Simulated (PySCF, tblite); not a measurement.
**C5H11BNP: geometry, infrared bands and NMR shifts**

Wanted: the infrared bands and NMR shifts of C5H11BNP (`C#CCC(=C)[B@H-]([NH3+])P`), by calculation.

Computed with tblite 0.8.0 and PySCF 2.14.0, with density-fitted response routines of our own, on a single molecule in the gas phase. Atoms count from 0, in the outputs and in this text.

## 1. The molecule as given

19 atoms, charge 0, multiplicity 1; geometry from: force field or distance geometry start.

Bonds of the start (Å): C0–C1 1.21, C1–C2 1.47, C2–C3 1.50, C3–C4 1.35, C3–B5 1.57, B5–N6 1.53, B5–P7 1.93, C0–H8 1.07, C2–H9 1.10, C2–H10 1.11, C4–H11 1.09, C4–H12 1.08, B5–H13 1.20, N6–H14 1.02, N6–H15 1.06, N6–H16 1.06, P7–H17 1.45, P7–H18 1.43.

## 2. Optimising the geometry with GFN2-xTB

What the job is given:

```
{"job": {"kind": "relax", "xc": "GFN2-xTB", "basis": "xTB"}, "charge": 0, "multiplicity": 1}
C      2.509500     0.841100    -1.169500
C      1.938900     0.001400    -0.515500
C      1.296200    -1.026600     0.317300
C      0.016300    -0.452400     0.841800
C     -0.110900    -0.401100     2.186900
B     -1.157200     0.053100    -0.068400
N     -1.275000    -0.750500    -1.362300
P     -1.119700     1.956200    -0.367500
H      2.990900     1.585200    -1.769900
H      1.120500    -1.939200    -0.276900
H      1.976300    -1.254800     1.158900
H     -1.008900    -0.005200     2.651800
H      0.674200    -0.744500     2.846000
H     -2.185400    -0.166400     0.517900
H     -0.681300    -0.424200    -2.123500
H     -2.285600    -0.621300    -1.661100
H     -1.182700    -1.781100    -1.144700
H     -1.644700     2.667300     0.780300
H      0.118700     2.472100    -0.849400
```

Started as:

```console
> OMP_NUM_THREADS=1 python probes_run.py task.json out
```

This one command runs all jobs of the session in turn.

Output:

```text
step      E/eV     max force
  0    -621.05363    2.885
  1    -621.40400    2.139
  2    -621.62153    3.465
  3    -621.76499    4.127
  4    -621.95717    1.257
  5    -622.04643    0.717
  6    -622.09222    0.499
  7    -622.11864    0.237
  8    -622.12697    0.205
  9    -622.13341    0.227
 10    -622.14262    0.246
 11    -622.15215    0.240
 12    -622.16059    0.214
 13    -622.16913    0.232
 14    -622.17970    0.303
 15    -622.19038    0.290
 16    -622.19892    0.183
 17    -622.20459    0.144
 18    -622.20907    0.151
 19    -622.21413    0.187
 20    -622.21924    0.173
 21    -622.22378    0.175
 22    -622.22817    0.201
 23    -622.23245    0.185
 24    -622.23594    0.153
 25    -622.23822    0.105
 26    -622.23953    0.073
 27    -622.24058    0.097
 28    -622.24182    0.100
 29    -622.24332    0.151
 30    -622.24519    0.175
 31    -622.24742    0.147
 32    -622.24980    0.126
 33    -622.25217    0.121
 34    -622.25468    0.158
 35    -622.25767    0.208
 36    -622.26144    0.200
 37    -622.26595    0.183
 38    -622.27048    0.183
 39    -622.27473    0.173
 40    -622.27741    0.302
 41    -622.28290    0.200
 42    -622.28740    0.132
 43    -622.29263    0.123
 44    -622.29450    0.125
 45    -622.29709    0.104
 46    -622.29925    0.114
 47    -622.30224    0.112
 48    -622.30474    0.136
 49    -622.30709    0.112
 50    -622.30878    0.106
 51    -622.31065    0.099
 52    -622.31231    0.115
 53    -622.31439    0.115
 54    -622.31631    0.095
 55    -622.31836    0.105
 56    -622.32037    0.122
 57    -622.32261    0.114
 58    -622.32533    0.143
 59    -622.32849    0.143
 60    -622.33144    0.112
 61    -622.33341    0.107
 62    -622.33455    0.096
 63    -622.33543    0.074
 64    -622.33632    0.063
 65    -622.33715    0.051
 66    -622.33771    0.049
 67    -622.33820    0.053
 68    -622.33885    0.065
 69    -622.33976    0.078
 70    -622.34087    0.081
 71    -622.34192    0.071
 72    -622.34283    0.066
 73    -622.34372    0.069
 74    -622.34475    0.088
 75    -622.34585    0.101
 76    -622.34686    0.098
 77    -622.34770    0.073
 78    -622.34833    0.054
 79    -622.34881    0.075
 80    -622.34915    0.047
 81    -622.34936    0.037
 82    -622.34952    0.036
 83    -622.34971    0.036
 84    -622.34996    0.052
 85    -622.35020    0.041
 86    -622.35034    0.030
 87    -622.35042    0.030
 88    -622.35050    0.033
 89    -622.35059    0.031
 90    -622.35067    0.019
 91    -622.35072    0.015
 92    -622.35075    0.019
 93    -622.35079    0.021
 94    -622.35084    0.014
 95    -622.35089    0.015
 96    -622.35093    0.016
 97    -622.35097    0.024
 98    -622.35104    0.028
 99    -622.35113    0.022
100    -622.35120    0.019
101    -622.35126    0.019
102    -622.35131    0.020
103    -622.35138    0.024
104    -622.35146    0.025
105    -622.35153    0.024
106    -622.35158    0.016
107    -622.35161    0.024
108    -622.35165    0.021
109    -622.35169    0.046
110    -622.35173    0.016
111    -622.35177    0.015
112    -622.35179    0.013
113    -622.35181    0.010
```

Step by step: (not every step is listed)

```
step  energy from step 0 (eV)  largest force (eV/Å)
   0                   0.0000                2.8847
   1                  -0.3504                2.1395
   2                  -0.5679                3.4648
   3                  -0.7114                4.1268
   4                  -0.9035                1.2567
   5                  -0.9928                0.7170
   6                  -1.0386                0.4985
   7                  -1.0650                0.2369
   8                  -1.0733                0.2052
  18                  -1.1554                0.1509
  28                  -1.1882                0.1005
  38                  -1.2169                0.1827
  48                  -1.2511                0.1362
  58                  -1.2717                0.1434
  68                  -1.2852                0.0654
  78                  -1.2947                0.0540
  88                  -1.2969                0.0326
  98                  -1.2974                0.0277
 108                  -1.2980                0.0206
 109                  -1.2981                0.0461
 110                  -1.2981                0.0158
 111                  -1.2981                0.0154
 112                  -1.2982                0.0127
 113                  -1.2982                0.0099
```

Distances of close pairs at the start and the end, largest changes first:

```
  bond  before (Å)  after (Å)  change (Å)
 B5–N6       1.528      1.633      +0.106
 B5–P7       1.927      1.997      +0.070
P7–H17       1.449      1.380      -0.068
N6–H15       1.062      1.016      -0.046
N6–H16       1.057      1.015      -0.042
P7–H18       1.425      1.386      -0.039
 C3–B5       1.569      1.599      +0.030
 C2–C3       1.498      1.523      +0.025
```

The final coordinates are the input of the step that follows.

## 3. Infrared spectrum with GFN2-xTB

What the job is given:

```
{"job": {"kind": "ir", "xc": "GFN2-xTB", "basis": "xTB"}, "charge": 0, "multiplicity": 1}
C      2.187251     0.498456    -1.595746
C      1.770576    -0.176860    -0.696137
C      1.226277    -0.984478     0.376465
C     -0.049951    -0.401137     0.968179
C     -0.097486    -0.241273     2.285596
B     -1.262330     0.014402     0.012453
N     -0.999280    -0.571225    -1.489490
P     -1.351441     1.988627    -0.275989
H      2.588333     1.100079    -2.356101
H      1.023939    -1.993779    -0.006206
H      1.989183    -1.076047     1.155675
H     -0.982506     0.144314     2.763542
H      0.726818    -0.479388     2.943197
H     -2.328570    -0.380631     0.363130
H     -0.046551    -0.291713    -1.745514
H     -1.669170    -0.144126    -2.122802
H     -1.089352    -1.582198    -1.520390
H     -1.640215     2.315602     1.033709
H     -0.005328     2.270626    -0.101032
```

Output:

```text
mode    cm-1     km/mol
  1      42.6      2.58
  2      81.1      3.27
  3     126.1      0.30
  4     139.9      7.76
  5     159.2      6.41
  6     223.3      8.33
  7     235.5     19.41
  8     249.6     16.29
  9     295.6      0.96
 10     358.7      6.03
 11     395.5      4.57
 12     403.0      3.58
 13     507.0      0.37
 14     568.5      1.97
 15     639.4     13.08
 16     642.2     24.06
 17     655.5     13.99
 18     687.6      8.74
 19     708.5     35.35
 20     717.4     13.12
 21     779.7     56.90
 22     837.1     21.59
 23     850.0     24.33
 24     895.1     17.68
 25     932.4      2.57
 26     944.5      1.49
 27    1011.8    106.83
 28    1022.0      4.19
 29    1068.9     94.23
 30    1140.6      3.10
 31    1165.1     17.02
 32    1208.6     13.44
 33    1244.5    219.72
 34    1274.6      1.42
 35    1425.2      2.12
 36    1446.9      8.11
 37    1476.5     39.52
 38    1482.6     50.37
 39    1675.0      7.98
 40    2273.4     25.18
 41    2286.1    196.74
 42    2395.3    163.13
 43    2466.5    175.33
 44    2888.3     52.96
 45    2947.1     33.06
 46    3052.6     71.61
 47    3110.0     51.42
 48    3233.1    206.34
 49    3393.1      4.03
 50    3405.2     17.19
 51    3414.5     14.48
```

The strongest bands and the atoms that carry them (share of the mass-weighted mode):

```
cm⁻¹  km/mol                                  atoms
1012   106.8                      H13 68 %, B5 18 %
1069    94.2                      H13 67 %, B5 19 %
1244   219.7  H14 35 %, H15 27 %, H16 24 %, N6 14 %
2286   196.7                     H18 75 %, H17 22 %
2395   163.1                     H17 75 %, H18 22 %
2466   175.3                               H13 93 %
3053    71.6                               H12 91 %
3233   206.3                               H14 94 %
```

## 4. Shielding tensors: PBE0/pcSseg-1

Settings changed since step 3:

```diff
@@ -1,2 +1,2 @@
-{"job": {"kind": "ir", "xc": "GFN2-xTB", "basis": "xTB"}, "charge": 0, "multiplicity": 1}
+{"job": {"kind": "nmr", "xc": "PBE0", "basis": "pcSseg-1"}, "charge": 0, "multiplicity": 1}
 C      2.187251     0.498456    -1.595746
```

Method: GIAO PBE0/pcSseg-1 NMR shielding, non-relativistic, gas phase.

Output:

```text
coarse grid: 16024 points
cycle   1  E = -617.3878837055  dE =  9.126e-01  |g| = 4.991e-01  |ddm| = 3.982e+00
cycle   2  E = -617.4012349112  dE = -1.335e-02  |g| = 4.638e-01  |ddm| = 1.449e+00
cycle   3  E = -617.4619594603  dE = -6.072e-02  |g| = 6.745e-02  |ddm| = 7.413e-01
cycle   4  E = -617.4630428670  dE = -1.083e-03  |g| = 2.883e-02  |ddm| = 1.292e-01
cycle   5  E = -617.4632211525  dE = -1.783e-04  |g| = 1.119e-02  |ddm| = 3.467e-02
cycle   6  E = -617.4632490021  dE = -2.785e-05  |g| = 3.747e-03  |ddm| = 1.181e-02
cycle   7  E = -617.4632520802  dE = -3.078e-06  |g| = 1.342e-03  |ddm| = 3.792e-03
final grid: 149264 points
cycle   8  E = -617.5074226295  dE = -5.922e-05  |g| = 8.057e-03  |ddm| = 5.334e-02
cycle   9  E = -617.5074175147  dE =  5.115e-06  |g| = 9.402e-03  |ddm| = 1.847e-02
cycle  10  E = -617.5074390002  dE = -2.149e-05  |g| = 1.200e-03  |ddm| = 1.011e-02
cycle  11  E = -617.5074392914  dE = -2.912e-07  |g| = 5.339e-04  |ddm| = 1.229e-03
cycle  12  E = -617.5074393576  dE = -6.615e-08  |g| = 1.627e-04  |ddm| = 6.110e-04
cycle  13  E = -617.5074393637  dE = -6.163e-09  |g| = 4.296e-05  |ddm| = 1.626e-04
cycle  14  E = -617.5074393641  dE = -4.020e-10  |g| = 1.698e-05  |ddm| = 5.353e-05
converged SCF energy = -617.5074393641

GIAO shielding tensors (ppm)
atom      isotropic    diamagn.    paramagn.     s11        s22        s33       span
  0 C      107.173     257.324    -150.152     37.913     43.682    239.923    202.010
  1 C       93.806     268.515    -174.710     -9.028      0.690    289.754    298.782
  2 C      155.887     246.850     -90.963    140.142    154.907    172.611     32.469
  3 C       25.430     260.774    -235.344   -111.421     20.505    167.207    278.628
  4 C       61.456     252.475    -191.019    -47.433     86.983    144.818    192.251
  5 B      117.853     188.232     -70.379    105.849    115.030    132.681     26.832
  6 N      217.089     318.238    -101.149    202.819    217.255    231.193     28.374
  7 P      511.450     968.612    -457.162    439.977    495.276    599.099    159.122
  8 H       29.933      34.145      -4.212     24.605     25.441     39.753     15.148
  9 H       28.704      29.242      -0.538     25.649     26.908     33.556      7.907
 10 H       28.452      29.218      -0.766     24.094     27.633     33.628      9.534
 11 H       26.540      32.047      -5.507     23.254     24.754     31.611      8.357
 12 H       26.203      31.324      -5.121     22.461     25.526     30.622      8.161
 13 H       28.537      31.066      -2.528     25.889     28.667     31.057      5.168
 14 H       25.013      31.742      -6.729     16.241     20.482     38.315     22.074
 15 H       28.811      29.458      -0.647     22.207     26.187     38.039     15.832
 16 H       28.664      29.985      -1.322     22.967     24.057     38.967     16.000
 17 H       30.249      32.087      -1.838     26.053     27.425     37.269     11.217
 18 H       30.144      31.993      -1.849     25.386     30.024     35.022      9.635
```

Wall time 65 s (1 thread of Arm Neoverse N1, shared host); peak memory 0.88 GiB.

The references, computed at this level on geometries of the same kind, shield at (ppm): 1H TMS 31.72, 13C TMS 186.9, 15N NH3 267.7, 31P H3PO4 318.4, 11B BF3·OEt2 100.1. Their shielding less the atom's gives the shift. The references are single molecules in the gas phase, so shifts against H2O, NH3, PH3, H3PO4 or CFCl3 are not on the usual liquid scales and can be off by tens of ppm. Atoms listed in one row are averaged.

```
        atoms                                     environment  σ (ppm)  δ (ppm)  δ scaled to CDCl3
           C3                 fully substituted alkene carbon     25.4    161.5              155.7
           C4                            terminal =CH2 carbon     61.5    125.5              120.5
           C1                                   alkyne carbon     93.8     93.1               89.0
           C0                          terminal alkyne carbon    107.2     79.8               75.9
           C2                                 allylic sp3 CH2    155.9     31.0               28.4
          H12              hydrogen on a terminal =CH2 carbon    26.20     5.51               5.30
          H11              hydrogen on a terminal =CH2 carbon    26.54     5.18               4.99
H14, H15, H16  hydrogen on a donor nitrogen of a Lewis adduct    27.50     4.22                  –
          H10                  hydrogen on an allylic sp3 CH2    28.45     3.27               3.18
          H13           hydrogen on a boron bonded to C, N, P    28.54     3.18                  –
           H9                  hydrogen on an allylic sp3 CH2    28.70     3.01               2.95
           H8            hydrogen on a terminal alkyne carbon    29.93     1.78               1.79
     H17, H18            hydrogen on a phosphorus bonded to B    30.20     1.52                  –
           B5                      boron bonded to C, N, P, H    117.9    -17.8                  –
           N6                donor nitrogen of a Lewis adduct    217.1     50.6                  –
           P7                     phosphorus bonded to B, 2 H    511.5   -193.1                  –
```

The scaled column applies a straight-line fit of computed shieldings to shifts measured in CDCl3 (root-mean-square error 0.16 ppm for H, 1.9 ppm for C).

Charges from the same density, by scheme (e):

```
atoms  Mulliken    IAO  Hirshfeld  ESP fit
   C0     -0.36  -0.27      -0.11    -0.51
   C1      0.10  -0.02      -0.02     0.01
   C2     -0.09  -0.28      -0.06    -0.01
   C3     -0.42  -0.08      -0.07    -0.28
   C4     -0.12  -0.33      -0.12    -0.52
   B5     -0.01  -0.22      -0.02     0.77
   N6     -0.35  -0.42      -0.09    -0.92
   P7     -0.15  -0.04      -0.09    -0.68
```

Mayer bond orders: C0–C1 2.55, C1–C2 1.03, C2–C3 1.01, C3–C4 2.02, C3–B5 0.85, B5–N6 0.62, B5–P7 1.02.

## 5. Results

| quantity | value |
| --- | --- |
| strongest single infrared mode (GFN2-xTB) | 1244 cm⁻¹, 220 km/mol |
| zero-point energy (GFN2-xTB) | 92.3 kcal/mol |
| 13C shifts against TMS (PBE0/pcSseg-1) | 161.5, 125.5, 93.1, 79.8, 31.0 ppm |
| 1H shifts against TMS (PBE0/pcSseg-1, means over atoms taken as alike) | 5.51, 5.18, 4.22, 3.27, 3.18, 3.01, 1.78, 1.52 ppm |
| 11B shifts against BF3·OEt2 (PBE0/pcSseg-1) | -17.8 ppm |
| 15N shifts against NH3 (PBE0/pcSseg-1) | 50.6 ppm |
| 31P shifts against H3PO4 (PBE0/pcSseg-1) | -193.1 ppm |

The optimisation took 113 steps and gained 1.298 eV; among the close pairs (by a distance rule), B5–N6 changed most, from 1.528 to 1.633 Å. No mode is imaginary among the 51: a minimum at this level. The strongest single mode, at 1244 cm⁻¹, moves mainly H14, H15 and H16. Unscaled tight-binding wavenumbers are off by several per cent, some by more. Its intensities can rank the bands wrongly. The most deshielded carbon is C3 (fully substituted alkene carbon), at 161.5 ppm: as expected for a trigonal carbon in a double bond. At PBE0/pcSseg-1: The widest tensor belongs to C1: span 299 ppm, with a paramagnetic part of -175 ppm.
